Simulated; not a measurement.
# A two-dimensional sheet of Mo₂C of the M2X type: a line through an energy map, part 2 of 2

One line of a two-coordinate grid on a two-dimensional sheet of Mo₂C of the M2X type (3 atoms in the cell): lattice constant a of the sheet (both vectors scaled alike) is varied, at thickness: height of Mo1 above Mo2, all heights scaled alike = 2.284 Å.

DFT PBE+D3(BJ), scalar-relativistic, plane waves, PAW. The steps go on from the part before.

## 7. Grid point (3.038 Å, 2.284 Å)

Contents of input.yaml:

```yaml
crystal:
  lattice:
    - [3.038, 0.0, 0.0]
    - [-1.519, 2.6309851767, 0.0]
    - [0.0, 0.0, 30.0]
  atoms:
    - { symbol: Mo, position: [0.3333333333, 0.6666666667, 0.5380666667] }
    - { symbol: Mo, position: [0.6666666667, 0.3333333333, 0.4619333333] }
    - { symbol: C, position: [0.0, 0.0, 0.5] }
  periodic: [true, true, false]
basis:
  ecutwfc: 420
kpoints:
  mp_grid: { grid: [18, 18, 1] }
hamiltonian:
  xc: pbe
  dispersion: d3bj
scf:
  occupations: { method: gaussian, width: 0.1 }
output:
  forces: true
  stress: true
  eigenvalues: true
```

On the command line:

```
$ dft run input.yaml --threads 1 --pin off --max-ram 3072MiB --backend cpu --events-out ev --progress --plain --runs-dir out
```

What it wrote:

```text
Warning: RAYON_NUM_THREADS=1 ignored (pool sized by the plan → 1); use --threads N
Engine: dft, x86_64-unknown-linux-gnu
Pseudopotentials: kind: paw
Pseudopotential: Mo, paw, valence charge 14, recommended cutoff 420 eV (normal), Mo.paw
Pseudopotential: C, paw, valence charge 4, recommended cutoff 420 eV (normal), C.paw
Functional definition: PBE
  parameter kappa = 0.804
  parameter beta = 0.06672455060314922
  exchange = pbe_x(kappa = kappa, mu = beta*pi^2/3)
  correlation = pbe_c(beta = beta)
Crystal: 3 atoms, lattice volume = 239.788 Å³
Basis set: ecut = 420 eV, 4637 PW (Γ), exchange–correlation on 48×48×432 points (8 copies of the dense FFT grid, shifted against one another)
Bands: 20, of which v1, the nominal top of the filled ones, is band 16 counted from 1 (15 counted from 0)
Symmetry: 12 space group operations
Space group: P-3m1 (ITA 164), of the structure as read, at distance tolerance 6.2e-5 Å
k-points: 37 of 324
Non-local potential: Mo, projectors of the file, l = 0: 3, l = 1: 2, l = 2: 2, l = 3: 1
Non-local potential: C, projectors of the file, l = 0: 2, l = 1: 2, l = 2: 1
PAW form: soft (Blöchl's): semilocal exchange-correlation on the pseudo side does not see the compensation charge
PAW one-centre angular grid: Mo, 590 points (default); XC on 64 Gauss nodes
PAW one-centre angular grid: C, 110 points (default); XC on 64 Gauss nodes
Initial density: superposition of atomic densities (neutral atoms: chi_scale 0, normalization atom), corrected by the library's trained network
Initial wavefunctions: pseudopotential atomic-orbital guess
Functional: x = pbe(κ = 0.804, μ = 0.2195149727645171), c = pbe(β = 0.06672455060314922)
SCF iter   1: F=—  HF=-10161.368882 eV  |F-HF|=—  |Δ(HF+E_count)|=         —  Δρ=2.89e-3  dr2=1.60e-2  ethr=1.77e-3  ⟨swp⟩=11.5  Hψ=5717  notcnv=0
preconditioner: auto → LDOS  [metal: Δε(μ)=0.033 eV  Ē_g=5.624 eV  σ=0.100 eV  W_gap=0.18  n_scr=18 (ndim 8)  ℏωp=9.6 eV  f_vac=0.767  D(μ)=3.32/eV (n_scr^D=14)  β→1.0]
SCF iter   2: F=—  HF=-10161.374045 eV  |F-HF|=—  |Δ(HF+E_count)|=   5.16e-3  Δρ=1.12e-3  dr2=2.82e-3  ethr=5.00e-5  ⟨swp⟩=3.8  Hψ=2145  notcnv=0
SCF iter   3: F=—  HF=-10161.373607 eV  |F-HF|=—  |Δ(HF+E_count)|=   4.38e-4  Δρ=2.51e-4  dr2=2.09e-4  ethr=8.80e-6  ⟨swp⟩=3.5  Hψ=1551  notcnv=0
SCF iter   4: F=—  HF=-10161.373645 eV  |F-HF|=—  |Δ(HF+E_count)|=   3.79e-5  Δρ=5.70e-5  dr2=1.78e-5  ethr=6.54e-7  ⟨swp⟩=3.4  Hψ=1582  notcnv=0
SCF iter   5: F=—  HF=-10161.373792 eV  |F-HF|=—  |Δ(HF+E_count)|=   1.47e-4  Δρ=3.39e-5  dr2=3.28e-6  ethr=5.55e-8  ⟨swp⟩=3.7  Hψ=1593  notcnv=0
SCF iter   6: F=-10161.373792 eV  HF=-10161.373792 eV  |F-HF|=1.61e-7  |Δ(HF+E_count)|=   2.46e-7  Δρ=5.59e-6  dr2=7.73e-8  ethr=3.13e-10  ⟨swp⟩=11.3  Hψ=6082  notcnv=0
SCF 1 converged in 6 iterations: F = -10161.373792 eV  dr2 = 7.73e-8
SCF converged after 6 iterations
Free energy (F): -10161.373792 eV
Harris-Foulkes:  -10161.373792 eV  (|F-HF|=1.61e-7)
Internal energy: -10161.356682 eV  (E = F + TS)
E sigma→0 (E₀):  -10161.365237 eV
Entropy (-TS):   -0.017109 eV (-5.703 meV/atom)
Fermi energy:    -4.762264 eV
--- Per-component energies (eV) ---
  E_band       = -893.652723
  E_kinetic    = 968.586645
  E_local      = -73236.892808  (includes V_loc(G=0)·N_el)
  E_nonlocal   = 312.952937
  E_hartree    = 35935.096144
  E_xc         = -412.916368
  E_vxc        = -514.706966  (∫ρ·V_xc dr)
  E_paw        = -6501.317197  (= ΣΔE_a)
  E_vpaw       = -293.823443  (= ΣTr[D̂ρ^β])
  E_aug_tail   = 0.000058  (compensation charges beyond the density's cutoff)
  E_ewald      = 32774.025629
  E_disp       = -0.891720  (pairwise vdW)
  E_smearing   = -0.017109  (= −TS)
  E_closure    = -0.000000  (closes the sum)
  Σ components = -10161.373792   (vs F -10161.373792, Δ=0.00e0)
--- Forces (eV/Å), atoms counted from 1 ---
  atom   1  Mo     0.00000000    -0.00000000    -0.26600569
  atom   2  Mo    -0.00000000     0.00000000     0.26600569
  atom   3  C      0.00000000     0.00000000     0.00000000
  max |Σ_I F_I| component: 3.70e-17 eV/Å
--- 2D stress c σ (N/m, compression-positive) ---
       -4.468873       0.000000       0.000000
       -0.000000      -4.468873      -0.000000
        0.000000       0.000000       0.000000
  P = ½ c Tr σ = -4.4689 N/m
--- Band table (eV; the first three rows and the last of 37) ---
  k-point 0: bands = ["-66.2152", "-66.1136", "-40.6993", "-40.0750", "-39.9974", "-39.9974", "-39.9159", "-39.9159", "-17.4430", "-11.8874", "-9.8697", "-9.8697", "-6.4848", "-6.2393", "-6.2393", "-5.4842", "-5.4662", "-4.6898", "-4.6898", "-3.4955"]
  k-point 1: bands = ["-66.2125", "-66.1122", "-40.6948", "-40.0854", "-40.0070", "-40.0040", "-39.9305", "-39.9174", "-17.4086", "-11.8061", "-9.9578", "-9.8495", "-6.4887", "-6.3896", "-6.1804", "-5.5092", "-5.4082", "-4.7155", "-4.7055", "-3.4384"]
  k-point 2: bands = ["-66.2047", "-66.1084", "-40.6819", "-40.1247", "-40.0254", "-40.0224", "-39.9718", "-39.9224", "-17.3125", "-11.5749", "-10.1830", "-9.7969", "-6.7681", "-6.4329", "-6.0118", "-5.7480", "-5.2718", "-4.7375", "-4.5887", "-3.3100"]
  k-point 36: bands = ["-66.0890", "-66.0890", "-40.5050", "-40.5031", "-40.5031", "-40.2515", "-40.1109", "-40.1109", "-16.5589", "-10.7378", "-10.7378", "-9.4447", "-6.7017", "-6.5439", "-6.5439", "-5.0677", "-3.7782", "-3.7782", "-2.1510", "-2.1510"]
```

It took 8.5 s on 1 thread of Intel Xeon Platinum 8124M at 3.00GHz (Skylake/Cascade Lake), shared host; peak memory 0.53 GiB.

Read from this run: work function 4.76 eV.

## 8. Changed: dispersion d4

input.yaml: that of step 7 with these lines changed.

```diff
@@ -16,3 +16,3 @@
   xc: pbe
-  dispersion: d3bj
+  dispersion: d4
 scf:
@@ -21,3 +21,3 @@
   forces: true
+  eigenvalues: true
   stress: true
-  eigenvalues: true
```

On the command line:

```
$ dft run input.yaml --threads 1 --pin off --max-ram 3072MiB --backend cpu --events-out ev --progress --plain --runs-dir out
```

What it wrote:

```text
Warning: RAYON_NUM_THREADS=1 ignored (pool sized by the plan → 1); use --threads N
[... 9 set-up lines as earlier in the session ...]
Crystal: 3 atoms, lattice volume = 239.788 Å³
Basis set: ecut = 420 eV, 4637 PW (Γ), exchange–correlation on 48×48×432 points (8 copies of the dense FFT grid, shifted against one another)
Bands: 20, of which v1, the nominal top of the filled ones, is band 16 counted from 1 (15 counted from 0)
[... 2 set-up lines as earlier in the session ...]
k-points: 37 of 324
[... 8 set-up lines as earlier in the session ...]
SCF iter   1: F=—  HF=-10161.428217 eV  |F-HF|=—  |Δ(HF+E_count)|=         —  Δρ=2.89e-3  dr2=1.60e-2  ethr=1.77e-3  ⟨swp⟩=11.5  Hψ=5717  notcnv=0
preconditioner: auto → LDOS  [metal: Δε(μ)=0.033 eV  Ē_g=5.624 eV  σ=0.100 eV  W_gap=0.18  n_scr=18 (ndim 8)  ℏωp=9.6 eV  f_vac=0.767  D(μ)=3.32/eV (n_scr^D=14)  β→1.0]
SCF iter   2: F=—  HF=-10161.433380 eV  |F-HF|=—  |Δ(HF+E_count)|=   5.16e-3  Δρ=1.12e-3  dr2=2.82e-3  ethr=5.00e-5  ⟨swp⟩=3.8  Hψ=2145  notcnv=0
SCF iter   3: F=—  HF=-10161.432943 eV  |F-HF|=—  |Δ(HF+E_count)|=   4.38e-4  Δρ=2.51e-4  dr2=2.09e-4  ethr=8.80e-6  ⟨swp⟩=3.5  Hψ=1551  notcnv=0
SCF iter   4: F=—  HF=-10161.432980 eV  |F-HF|=—  |Δ(HF+E_count)|=   3.79e-5  Δρ=5.70e-5  dr2=1.78e-5  ethr=6.54e-7  ⟨swp⟩=3.4  Hψ=1582  notcnv=0
SCF iter   5: F=—  HF=-10161.433127 eV  |F-HF|=—  |Δ(HF+E_count)|=   1.47e-4  Δρ=3.39e-5  dr2=3.28e-6  ethr=5.55e-8  ⟨swp⟩=3.7  Hψ=1593  notcnv=0
SCF iter   6: F=-10161.433127 eV  HF=-10161.433127 eV  |F-HF|=1.61e-7  |Δ(HF+E_count)|=   2.46e-7  Δρ=5.59e-6  dr2=7.73e-8  ethr=3.13e-10  ⟨swp⟩=11.3  Hψ=6082  notcnv=0
SCF 1 converged in 6 iterations: F = -10161.433127 eV  dr2 = 7.73e-8
SCF converged after 6 iterations
Free energy (F): -10161.433127 eV
Harris-Foulkes:  -10161.433127 eV  (|F-HF|=1.61e-7)
Internal energy: -10161.416018 eV  (E = F + TS)
E sigma→0 (E₀):  -10161.424572 eV
Entropy (-TS):   -0.017109 eV (-5.703 meV/atom)
Fermi energy:    -4.762264 eV
--- Per-component energies (eV) ---
  E_band       = -893.652723
  E_kinetic    = 968.586645
  E_local      = -73236.892808  (includes V_loc(G=0)·N_el)
  E_nonlocal   = 312.952937
  E_hartree    = 35935.096144
  E_xc         = -412.916368
  E_vxc        = -514.706966  (∫ρ·V_xc dr)
  E_paw        = -6501.317197  (= ΣΔE_a)
  E_vpaw       = -293.823443  (= ΣTr[D̂ρ^β])
  E_aug_tail   = 0.000058  (compensation charges beyond the density's cutoff)
  E_ewald      = 32774.025629
  E_disp       = -0.951056  (pairwise vdW)
  E_smearing   = -0.017109  (= −TS)
  E_closure    = -0.000000  (closes the sum)
  Σ components = -10161.433127   (vs F -10161.433127, Δ=0.00e0)
--- Forces (eV/Å), atoms counted from 1 ---
  atom   1  Mo     0.00000000    -0.00000000    -0.31226628
  atom   2  Mo    -0.00000000     0.00000000     0.31226628
  atom   3  C      0.00000000     0.00000000     0.00000000
  max |Σ_I F_I| component: 5.55e-17 eV/Å
--- 2D stress c σ (N/m, compression-positive) ---
       -4.588045       0.000000       0.000000
       -0.000000      -4.588045      -0.000000
        0.000000       0.000000       0.000000
  P = ½ c Tr σ = -4.5880 N/m
--- Band table (eV; the first three rows and the last of 37) ---
  k-point 0: bands = ["-66.2152", "-66.1136", "-40.6993", "-40.0750", "-39.9974", "-39.9974", "-39.9159", "-39.9159", "-17.4430", "-11.8874", "-9.8697", "-9.8697", "-6.4848", "-6.2393", "-6.2393", "-5.4842", "-5.4662", "-4.6898", "-4.6898", "-3.4955"]
  k-point 1: bands = ["-66.2125", "-66.1122", "-40.6948", "-40.0854", "-40.0070", "-40.0040", "-39.9305", "-39.9174", "-17.4086", "-11.8061", "-9.9578", "-9.8495", "-6.4887", "-6.3896", "-6.1804", "-5.5092", "-5.4082", "-4.7155", "-4.7055", "-3.4384"]
  k-point 2: bands = ["-66.2047", "-66.1084", "-40.6819", "-40.1247", "-40.0254", "-40.0224", "-39.9718", "-39.9224", "-17.3125", "-11.5749", "-10.1830", "-9.7969", "-6.7681", "-6.4329", "-6.0118", "-5.7480", "-5.2718", "-4.7375", "-4.5887", "-3.3100"]
  k-point 36: bands = ["-66.0890", "-66.0890", "-40.5050", "-40.5031", "-40.5031", "-40.2515", "-40.1109", "-40.1109", "-16.5589", "-10.7378", "-10.7378", "-9.4447", "-6.7017", "-6.5439", "-6.5439", "-5.0677", "-3.7782", "-3.7782", "-2.1510", "-2.1510"]
```

Run time: 8.6 s. Hardware: 1 thread of Intel Xeon Platinum 8124M at 3.00GHz (Skylake/Cascade Lake), shared host; peak memory 0.54 GiB.

| run | ending | energy change | gap (eV) | force (eV/Å) | cycles | time |
| --- | --- | --- | --- | --- | --- | --- |
| step 7 | converged | 0 | 0.00 | 0.27 | 6 | 8.5 s |
| variant | converged | -19.8 meV/atom (offset of the dispersion model) | 0.00 | 0.31 | 6 | 8.6 s |

Changing the dispersion term moves the energy by -19.8 meV/atom, and the largest force goes from 0.27 to 0.31 eV/Å. The dispersion term adds attraction between atoms.

## 9. Grid point (3.114 Å, 2.284 Å)

input.yaml: that of step 7 with these lines changed.

```diff
@@ -2,4 +2,4 @@
   lattice:
-    - [3.038, 0.0, 0.0]
-    - [-1.519, 2.6309851767, 0.0]
+    - [3.114, 0.0, 0.0]
+    - [-1.557, 2.6968031074, 0.0]
     - [0.0, 0.0, 30.0]
```

On the command line:

```
$ dft run input.yaml --threads 1 --pin off --max-ram 3072MiB --backend cpu --events-out ev --progress --plain --runs-dir out
```

What it wrote:

```text
Warning: RAYON_NUM_THREADS=1 ignored (pool sized by the plan → 1); use --threads N
[... 9 set-up lines as earlier in the session ...]
Crystal: 3 atoms, lattice volume = 251.935 Å³
Basis set: ecut = 420 eV, 4901 PW (Γ), exchange–correlation on 48×48×432 points (8 copies of the dense FFT grid, shifted against one another)
Bands: 20, of which v1, the nominal top of the filled ones, is band 16 counted from 1 (15 counted from 0)
[... 1 set-up line as earlier in the session ...]
Space group: P-3m1 (ITA 164), of the structure as read, at distance tolerance 6.3e-5 Å
k-points: 37 of 324
[... 8 set-up lines as earlier in the session ...]
SCF iter   1: F=—  HF=-10161.168364 eV  |F-HF|=—  |Δ(HF+E_count)|=         —  Δρ=2.43e-3  dr2=9.40e-3  ethr=1.77e-3  ⟨swp⟩=11.0  Hψ=5611  notcnv=0
preconditioner: auto → LDOS  [metal: Δε(μ)=0.002 eV  Ē_g=5.342 eV  σ=0.100 eV  W_gap=0.01  n_scr=18 (ndim 8)  ℏωp=9.4 eV  f_vac=0.767  D(μ)=4.05/eV (n_scr^D=16)  β→1.0]
SCF iter   2: F=—  HF=-10161.175006 eV  |F-HF|=—  |Δ(HF+E_count)|=   6.64e-3  Δρ=8.42e-4  dr2=1.97e-3  ethr=2.94e-5  ⟨swp⟩=3.7  Hψ=2155  notcnv=0
SCF iter   3: F=—  HF=-10161.174774 eV  |F-HF|=—  |Δ(HF+E_count)|=   2.32e-4  Δρ=2.69e-4  dr2=2.24e-4  ethr=6.15e-6  ⟨swp⟩=3.8  Hψ=1690  notcnv=0
SCF iter   4: F=—  HF=-10161.174772 eV  |F-HF|=—  |Δ(HF+E_count)|=   1.61e-6  Δρ=8.14e-5  dr2=5.28e-5  ethr=6.99e-7  ⟨swp⟩=3.3  Hψ=1655  notcnv=0
SCF iter   5: F=—  HF=-10161.174774 eV  |F-HF|=—  |Δ(HF+E_count)|=   2.14e-6  Δρ=3.15e-5  dr2=3.75e-6  ethr=1.65e-7  ⟨swp⟩=3.1  Hψ=1448  notcnv=0
SCF iter   6: F=—  HF=-10161.174776 eV  |F-HF|=—  |Δ(HF+E_count)|=   1.26e-6  Δρ=9.84e-6  dr2=2.93e-7  ethr=1.17e-8  ⟨swp⟩=3.2  Hψ=1517  notcnv=0
SCF iter   7: F=-10161.174776 eV  HF=-10161.174776 eV  |F-HF|=2.74e-8  |Δ(HF+E_count)|=   1.39e-7  Δρ=2.19e-6  dr2=1.78e-8  ethr=3.13e-10  ⟨swp⟩=12.6  Hψ=5015  notcnv=0
SCF 1 converged in 7 iterations: F = -10161.174776 eV  dr2 = 1.78e-8
SCF converged after 7 iterations
Free energy (F): -10161.174776 eV
Harris-Foulkes:  -10161.174776 eV  (|F-HF|=2.74e-8)
Internal energy: -10161.154382 eV  (E = F + TS)
E sigma→0 (E₀):  -10161.164579 eV
Entropy (-TS):   -0.020394 eV (-6.798 meV/atom)
Fermi energy:    -4.687312 eV
--- Per-component energies (eV) ---
  E_band       = -889.240851
  E_kinetic    = 963.275378
  E_local      = -69862.976178  (includes V_loc(G=0)·N_el)
  E_nonlocal   = 312.603533
  E_hartree    = 34251.658162
  E_xc         = -411.035987
  E_vxc        = -512.177931  (∫ρ·V_xc dr)
  E_paw        = -6500.934115  (= ΣΔE_a)
  E_vpaw       = -293.299002  (= ΣTr[D̂ρ^β])
  E_aug_tail   = 0.000071  (compensation charges beyond the density's cutoff)
  E_ewald      = 31087.101220
  E_disp       = -0.846467  (pairwise vdW)
  E_smearing   = -0.020394  (= −TS)
  E_closure    = -0.000000  (closes the sum)
  Σ components = -10161.174776   (vs F -10161.174776, Δ=0.00e0)
--- Forces (eV/Å), atoms counted from 1 ---
  atom   1  Mo    -0.00000000     0.00000000    -1.17649595
  atom   2  Mo     0.00000000    -0.00000000     1.17649595
  atom   3  C      0.00000000    -0.00000000     0.00000000
  max |Σ_I F_I| component: 1.85e-17 eV/Å
--- 2D stress c σ (N/m, compression-positive) ---
      -10.948612       0.000000       0.000000
        0.000000     -10.948612       0.000000
        0.000000       0.000000       0.000000
  P = ½ c Tr σ = -10.9486 N/m
--- Band table (eV; the first three rows and the last of 37) ---
  k-point 0: bands = ["-66.1715", "-66.0832", "-40.5898", "-40.0467", "-40.0042", "-40.0042", "-39.9249", "-39.9249", "-17.1463", "-11.4856", "-9.6242", "-9.6242", "-6.1430", "-6.1430", "-6.1309", "-5.3926", "-5.3732", "-4.6677", "-4.6677", "-3.4941"]
  k-point 1: bands = ["-66.1695", "-66.0823", "-40.5861", "-40.0610", "-40.0095", "-40.0057", "-39.9360", "-39.9259", "-17.1143", "-11.4103", "-9.7058", "-9.6057", "-6.2906", "-6.1292", "-6.0919", "-5.3839", "-5.3318", "-4.6852", "-4.6847", "-3.4457"]
  k-point 2: bands = ["-66.1635", "-66.0799", "-40.5757", "-40.1022", "-40.0243", "-40.0105", "-39.9671", "-39.9294", "-17.0245", "-11.1955", "-9.9144", "-9.5572", "-6.6035", "-6.1283", "-5.9458", "-5.5933", "-5.1865", "-4.6936", "-4.5687", "-3.3347"]
  k-point 36: bands = ["-66.0729", "-66.0729", "-40.4215", "-40.4215", "-40.4066", "-40.1778", "-40.0733", "-40.0733", "-16.2690", "-10.3823", "-10.3823", "-9.1252", "-6.5608", "-6.4142", "-6.4142", "-4.9001", "-3.8594", "-3.8594", "-2.2876", "-2.2876"]
```

Wall time 8.9 s (1 thread of Intel Xeon Platinum 8124M at 3.00GHz (Skylake/Cascade Lake), shared host); peak memory 0.54 GiB.

This gives work function 4.69 eV.

## 10. The line in numbers

The summary covers parts 1 to 2.

| lattice constant a of the sheet (both vectors scaled alike) (Å) | step | energy (meV/atom) | slope (meV/atom per Å) | work function of the top face (eV) |
| --- | --- | --- | --- | --- |
| 2.653 | – | 932 | −6304 | 4.92 |
| 2.730 | 3 | 523 | −4402 | 4.97 |
| 2.807 | 4 | 244 | −2886 | 4.99 |
| 2.884 | 5 | 75 | −1545 | 4.93 |
| 2.961 | 6 | 0 | −430 | 4.85 |
| 3.038 | 7 | 3.4 | 489 | 4.76 |
| 3.114 | 9 | 70 | 1229 | 4.69 |

Energies count from the lowest point of the line. Rows without a step come from runs not printed here or follow by symmetry. Slopes come from the forces (and the stress, where the cell changes), not from differences of energies.

| run | outcome |
| --- | --- |
| step 8, run with dispersion d4 (against step 7) | -19.8 meV/atom; the largest force goes from 0.27 to 0.31 eV/Å |

**Reading.** Along the line the energy is lowest at 2.961 Å. Energies and slopes round the minimum, fitted together, put the minimum at 2.9953 Å, with a curvature of about 12000 meV/atom per Å². The highest point computed, at 2.653 Å, lies 932 meV/atom above the lowest. This is one cut through a surface in two coordinates; the map's lowest point lies off it.
